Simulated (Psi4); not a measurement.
# InHF2 (SMILES [F][InH][F]) at TPSS/def2-TZVP (core potential)

What is the energy change on altering one bond length of InHF2 at TPSS/def2-TZVP (core potential)? 

The results are computed with Psi4 1.11.

2 further runs of the same task are left out: 2 set aside as unsound or not needed. Runs told in other sessions of the task aren't counted.

**1. The molecule**

InHF2: 4 atoms, total charge 0, spin state singlet. As SMILES, `[F][InH][F]`. The shape is that of a PBE0-D4/def2-TZVP optimisation.

Bond lengths: F1–In2 1.935 Å, In2–F3 1.935 Å, In2–H4 1.681 Å. Angles: F1–In2–F3 106.8°, F1–In2–H4 126.6°, F3–In2–H4 126.6°.

**2. Energy and forces at TPSS/def2-TZVP (core potential)**

File job.py:

```python
import psi4

psi4.set_memory(2200000000)
psi4.set_num_threads(1)
psi4.core.set_output_file('f2hin.out', False)

m = psi4.geometry("""
F     -1.694300    -0.668800     0.241700
In     0.043800     0.113800    -0.088400
F      1.340800    -1.004700     0.811200
H      0.365400     1.499400    -0.984800
symmetry c1
""")

psi4.set_options({
    'puream': True,
    'e_convergence': 1e-09,
    'd_convergence': 1e-08,
    'scf_type': 'pk',
    'dft_radial_points': 99,
    'dft_spherical_points': 590,
})

e_tot, wfn = psi4.gradient('tpss/def2-TZVP', return_wfn=True)
psi4.oeprop(wfn, 'DIPOLE', 'QUADRUPOLE', 'MAYER_INDICES')
print('gradient / Eh bohr^-1')
print(e_tot.np.round(6))
print(f'energy = {wfn.energy():.10f} Eh')
```

On the command line:

```console
$ python job.py
```

f2hin.out:

```text
gradient() will perform analytic gradient computation.

   => Loading Basis Set <=

    Name: DEF2-TZVP
    Role: ORBITAL
    Keyword: BASIS

    !!!  WARNING: ECP capability is in beta. Please check occupations closely.  !!!

         ---------------------------------------------------------
                                   SCF
                              RKS Reference
                        1 Threads,   2098 MiB Core
         ---------------------------------------------------------

  ==> Geometry <==

    Molecular point group: c1
    Full point group: C1

    Geometry (in Angstrom), charge = 0, multiplicity = 1:

       Center              X                  Y                   Z               Mass
    ------------   -----------------  -----------------  -----------------  -----------------
         F           -1.685756701389    -0.557002196098     0.184176152184    18.998403162730
         IN           0.052343298611     0.225597803902    -0.145923847816   114.903878776000
         F            1.349343298611    -0.892902196098     0.753676152184    18.998403162730
         H            0.373943298611     1.611197803902    -1.042323847816     1.007825032230

  Running in c1 symmetry.

  Rotational constants: A =      0.40270  B =      0.18392  C =      0.12626 [cm^-1]
  Rotational constants: A =  12072.69155  B =   5513.76422  C =   3785.07049 [MHz]
  Nuclear repulsion =  126.753633381027427

  Charge       = 0
  Multiplicity = 1
  Electrons    = 40
  Nalpha       = 20
  Nbeta        = 20

  ==> Algorithm <==

  SCF Algorithm Type is PK.
  DIIS enabled.
  MOM disabled.
  Fractional occupation disabled.
  Guess Type is SAD.
  Energy threshold   = 1.00e-09
  Density threshold  = 1.00e-08
  Integral threshold = 1.00e-12

  ==> Primary Basis <==

  Basis Set: DEF2-TZVP
    Blend: DEF2-TZVP
    Number of shells: 42
    Number of basis functions: 118
    Number of Cartesian functions: 137
    Spherical Harmonics?: true
    Max angular momentum: 3

  Core potential: DEF2-TZVP
    Number of shells: 4
    Number of ECP primitives: 18
    Number of ECP core electrons: 28
    Max angular momentum: 3

  ==> DFT Potential <==

   => LibXC <=

    Version 7.1.2

   => Composite Functional: TPSS <=

    TPSS Meta-GGA XC Functional

    Deriv               =              1
    GGA                 =           TRUE
    Meta                =           TRUE

    Exchange Hybrid     =          FALSE
    MP2 Hybrid          =          FALSE

   => Exchange Functionals <=

    1.0000   XC_MGGA_X_TPSS

   => Correlation Functionals <=

    1.0000   XC_MGGA_C_TPSS

   => LibXC Density Thresholds  <==

    XC_MGGA_C_TPSS:  1.00E-15
    XC_MGGA_X_TPSS:  1.00E-15

   => Molecular Quadrature <=

    Radial Scheme          =       TREUTLER
    Pruning Scheme         =           NONE
    Nuclear Scheme         =       TREUTLER

    Blocking Scheme        =         OCTREE
    BS radius alpha        =              1
    Pruning alpha          =              1
    Radial Points          =             99
    Spherical Points       =            590
    Total Points           =         225605
    Total Blocks           =           1715
    Max Points             =            256
    Max Functions          =            116
    Weights Tolerance      =       1.00E-15

  ==> Integral Setup <==

  Using in-core PK algorithm.
   Calculation information:
      Number of atoms:                   4
      Number of AO shells:              42
      Number of primitives:             75
      Number of atomic orbitals:       137
      Number of basis functions:       118

      Integral cutoff                 1.00e-12
      Number of threads:                 1

  Performing in-core PK
  Using 49301462 doubles for integral storage.
  We computed 341868 shell quartets total.
  Whereas there are 408156 unique shell quartets.

  ==> DiskJK: Disk-Based J/K Matrices <==

    J tasked:                  Yes
    K tasked:                   No
    wK tasked:                  No
    Memory [MiB]:             1479
    Schwarz Cutoff:          1E-12

  Cached 6.7% of DFT collocation blocks in 0.088 [GiB].

  Minimum eigenvalue in the overlap matrix is 2.7276856767E-03.
  Reciprocal condition number of the overlap matrix is 6.5195152770E-04.
    Using symmetric orthogonalization.

  ==> Pre-Iterations <==

  SCF Guess: Superposition of Atomic Densities via on-the-fly atomic UHF (no occupation information).

   -------------------------
    Irrep   Nso     Nmo
   -------------------------
     A        118     118
   -------------------------
    Total     118     118
   -------------------------

  ==> Iterations <==

                        Total Energy        Delta E     RMS |[F,P]|

   @RKS iter SAD:  -389.28458482796714   -3.89285e+02   0.00000e+00
   @RKS iter   1:  -390.25968572575471   -9.75101e-01   7.19590e-03 DIIS/ADIIS
   @RKS iter   2:  -388.98096792161687    1.27872e+00   1.75359e-02 DIIS/ADIIS
   @RKS iter   3:  -390.45893851589858   -1.47797e+00   2.84579e-03 DIIS/ADIIS
   @RKS iter   4:  -390.49747966960763   -3.85412e-02   6.64744e-04 DIIS/ADIIS
   @RKS iter   5:  -390.49832898864491   -8.49319e-04   3.97513e-04 DIIS/ADIIS
   @RKS iter   6:  -390.49900252884595   -6.73540e-04   1.87484e-04 DIIS/ADIIS
   @RKS iter   7:  -390.49917533603229   -1.72807e-04   3.80941e-05 DIIS
   @RKS iter   8:  -390.49918284096992   -7.50494e-06   4.90474e-06 DIIS
   @RKS iter   9:  -390.49918297269244   -1.31723e-07   5.92413e-07 DIIS
   @RKS iter  10:  -390.49918297460624   -1.91380e-09   7.95644e-08 DIIS
   @RKS iter  11:  -390.49918297465331   -4.70664e-11   2.71874e-08 DIIS
   @RKS iter  12:  -390.49918297466485   -1.15392e-11   2.75151e-09 DIIS
  Energy and wave function converged.

  ==> Post-Iterations <==

   Electrons on quadrature grid:
      Ntotal   =   40.0000191090 ; deviation = 1.911e-05

    Orbital Energies [Eh]
    ---------------------

    Doubly Occupied:

       1A    -24.358892     2A    -24.358884     3A     -4.548312
       4A     -2.989683     5A     -2.976669     6A     -2.976345
       7A     -1.043564     8A     -1.042340     9A     -0.734909
      10A     -0.730565    11A     -0.730010    12A     -0.724873
      13A     -0.716049    14A     -0.425141    15A     -0.351136
      16A     -0.345268    17A     -0.329732    18A     -0.317773
      19A     -0.312578    20A     -0.306827

    Virtual:

      21A     -0.096165    22A     -0.082473    23A     -0.017773
      24A      0.043991    25A      0.067120    26A      0.093842
      27A      0.101815    28A      0.149862    29A      0.152526
      30A      0.177339    31A      0.180251    32A      0.215871
      33A      0.290965    34A      0.341279    35A      0.471319
      36A      0.484171    37A      0.486404    38A      0.551471
      39A      0.561151    40A      0.610464    41A      0.614916
      42A      0.617845    43A      0.628985    44A      0.729991
      45A      0.748042    46A      0.759936    47A      0.765406
      48A      0.812415    49A      0.817532    50A      0.846565
      51A      0.877978    52A      0.884492    53A      0.943478
      54A      0.947900    55A      1.043181    56A      1.065701
      57A      1.179590    58A      1.658962    59A      1.672047
      60A      1.872751    61A      1.938956    62A      1.941983
      63A      1.943787    64A      1.968199    65A      2.081295
      66A      2.090634    67A      2.105540    68A      2.123094
      69A      2.129811    70A      2.177935    71A      2.194772
      72A      2.220677    73A      2.263138    74A      2.294835
      75A      2.514585    76A      2.555290    77A      2.611679
      78A      2.756430    79A      2.984215    80A      3.196468
      81A      3.204012    82A      3.206705    83A      3.283139
      84A      3.491718    85A      3.674974    86A      3.927588
      87A      3.955817    88A      6.893832    89A      6.897388
      90A      6.901841    91A      6.905906    92A      6.907655
      93A      6.909990    94A      6.910979    95A      6.911211
      96A      6.911432    97A      6.912752    98A      6.913929
      99A      6.914662   100A      6.931845   101A      6.934452
     102A      8.229224   103A      8.239712   104A      8.255684
     105A      8.266544   106A      8.358436   107A      8.397511
     108A      8.403091   109A      8.444957   110A      8.671732
     111A      8.673320   112A     37.814586   113A     38.660247
     114A     38.944790   115A     38.965966   116A     56.693319
     117A     56.746737   118A    125.100809

    Final Occupation by Irrep:
              A
    DOCC [    20 ]
    NA   [    20 ]
    NB   [    20 ]

  @RKS Final Energy:  -390.49918297466485

   => Energetics <=

    Nuclear Repulsion Energy =            126.7536333810274272
    One-Electron Energy =                -867.9434177671337238
    Two-Electron Energy =                 388.7039898871528862
    DFT Exchange-Correlation Energy =     -38.0133884757113876
    Empirical Dispersion Energy =           0.0000000000000000
    VV10 Nonlocal Energy =                  0.0000000000000000
    Total Energy =                       -390.4991829746648477

Computation Completed

Properties will be evaluated at   0.000000,   0.000000,   0.000000 [a0]

Properties computed using the SCF density matrix

 Multipole Moments:

 ------------------------------------------------------------------------------------
     Multipole            Electronic (a.u.)      Nuclear  (a.u.)        Total (a.u.)
 ------------------------------------------------------------------------------------

 L = 1.  Multiply by 2.5417464519 to convert [e a0] to [Debye]
 Dipole X            :          3.1830486           -2.9377079            0.2453407
 Dipole Y            :         13.7196125          -12.6618980            1.0577145
 Dipole Z            :         -8.8740867            8.1899711           -0.6841155
 Magnitude           :                                                    1.2833418

 ------------------------------------------------------------------------------------

	total time  =         43 seconds =       0.72 minutes

         ------------------------------------------------------------
                                   SCF GRAD
         ------------------------------------------------------------

  ==> Geometry <==

    Molecular point group: c1
    Full point group: C1

    Geometry (in Angstrom), charge = 0, multiplicity = 1:

       Center              X                  Y                   Z               Mass
    ------------   -----------------  -----------------  -----------------  -----------------
         F           -1.685756701389    -0.557002196098     0.184176152184    18.998403162730
         IN           0.052343298611     0.225597803902    -0.145923847816   114.903878776000
         F            1.349343298611    -0.892902196098     0.753676152184    18.998403162730
         H            0.373943298611     1.611197803902    -1.042323847816     1.007825032230

  Nuclear repulsion =  126.753633381027427

  ==> Basis Set <==

  Basis Set: DEF2-TZVP
    Blend: DEF2-TZVP
    Number of shells: 42
    Number of basis functions: 118
    Number of Cartesian functions: 137
    Spherical Harmonics?: true
    Max angular momentum: 3

  Core potential: DEF2-TZVP
    Number of shells: 4
    Number of ECP primitives: 18
    Number of ECP core electrons: 28
    Max angular momentum: 3

  ==> DirectJKGrad: Integral-Direct SCF Gradients <==

    Gradient:                    1
    J tasked:                  Yes
    K tasked:                   No
    wK tasked:                  No
    Integrals threads:           1
    Schwarz Cutoff:          1E-12

  ==> DFT Potential <==

   => LibXC <=

    Version 7.1.2

   => Composite Functional: TPSS <=

    TPSS Meta-GGA XC Functional

    Deriv               =              1
    GGA                 =           TRUE
    Meta                =           TRUE

    Exchange Hybrid     =          FALSE
    MP2 Hybrid          =          FALSE

   => Exchange Functionals <=

    1.0000   XC_MGGA_X_TPSS

   => Correlation Functionals <=

    1.0000   XC_MGGA_C_TPSS

   => LibXC Density Thresholds  <==

    XC_MGGA_C_TPSS:  1.00E-15
    XC_MGGA_X_TPSS:  1.00E-15

   => Molecular Quadrature <=

    Radial Scheme          =       TREUTLER
    Pruning Scheme         =           NONE
    Nuclear Scheme         =       TREUTLER

    Blocking Scheme        =         OCTREE
    BS radius alpha        =              1
    Pruning alpha          =              1
    Radial Points          =             99
    Spherical Points       =            590
    Total Points           =         225605
    Total Blocks           =           1715
    Max Points             =            256
    Max Functions          =            116
    Weights Tolerance      =       1.00E-15

  -Total Gradient:
     Atom            X                  Y                   Z
    ------   -----------------  -----------------  -----------------
       1        0.006676994700     0.003121843042    -0.001347009828
       2       -0.001336176709    -0.005716538933     0.003700276216
       3       -0.004922397276     0.004400495291    -0.003520081283
       4       -0.000432674452    -0.001867024455     0.001206328104

	total time  =         17 seconds =       0.28 minutes

Properties will be evaluated at   0.000000,   0.000000,   0.000000 [a0]
OEProp: No title given, name of density matrix used for the following properties is 'SCF density'

 Multipole Moments:

 ------------------------------------------------------------------------------------
     Multipole            Electronic (a.u.)      Nuclear  (a.u.)        Total (a.u.)
 ------------------------------------------------------------------------------------

 L = 1.  Multiply by 2.5417464519 to convert [e a0] to [Debye]
 Dipole X            :          3.1830486           -2.9377079            0.2453407
 Dipole Y            :         13.7196125          -12.6618980            1.0577145
 Dipole Z            :         -8.8740867            8.1899711           -0.6841155
 Magnitude           :                                                    1.2833418

 L = 2.  Multiply by 1.3450342976 to convert [e a0^2] to [Debye ang]
 Quadrupole XX       :       -180.3447323          150.5557246          -29.7890078
 Quadrupole XY       :          5.6279582           -5.5075707            0.1203875
 Quadrupole XZ       :        -21.7799465           20.7416526           -1.0382939
 Quadrupole YY       :        -73.5406156           48.6824417          -24.8581739
 Quadrupole YZ       :         35.7813650          -33.3916791            2.3896858
 Quadrupole ZZ       :        -47.8773304           24.8229913          -23.0543391
 Traceless XX        :        -79.7571729           75.8686720           -3.8885009
 Traceless YY        :         27.0469439          -26.0046108            1.0423330
 Traceless ZZ        :         52.7102290          -49.8640612            2.8461678

 ------------------------------------------------------------------------------------

  Mayer Bond Indices:

  Irrep: 1 Size: 4 x 4

                 1                   2                   3                   4

    1     0.00000000000000     0.87334889980557     0.01827402995083     0.03795002639815
    2     0.87334889980557     0.00000000000000     0.87332850708774     0.92747947198313
    3     0.01827402995083     0.87332850708774     0.00000000000000     0.03794890726278
    4     0.03795002639815     0.92747947198313     0.03794890726278     0.00000000000000

  Atomic Valences:

 #  #
 Irrep: 1
      1:    0.929572956154549
      2:    2.674156878876446
      3:    0.929551444301348
      4:    1.003378405644056
```

The script printed:

```text
gradient / Eh bohr^-1
[[ 0.006677  0.003122 -0.001347]
 [-0.001336 -0.005717  0.0037  ]
 [-0.004922  0.0044   -0.00352 ]
 [-0.000433 -0.001867  0.001206]]
energy = -390.4991829747 Eh
```

It took 62 s on 1 thread of Intel Xeon Platinum 8259CL at 2.50GHz (Skylake/Cascade Lake), shared host; peak memory 0.68 GiB.

(Part 1 of 2 ends here.)
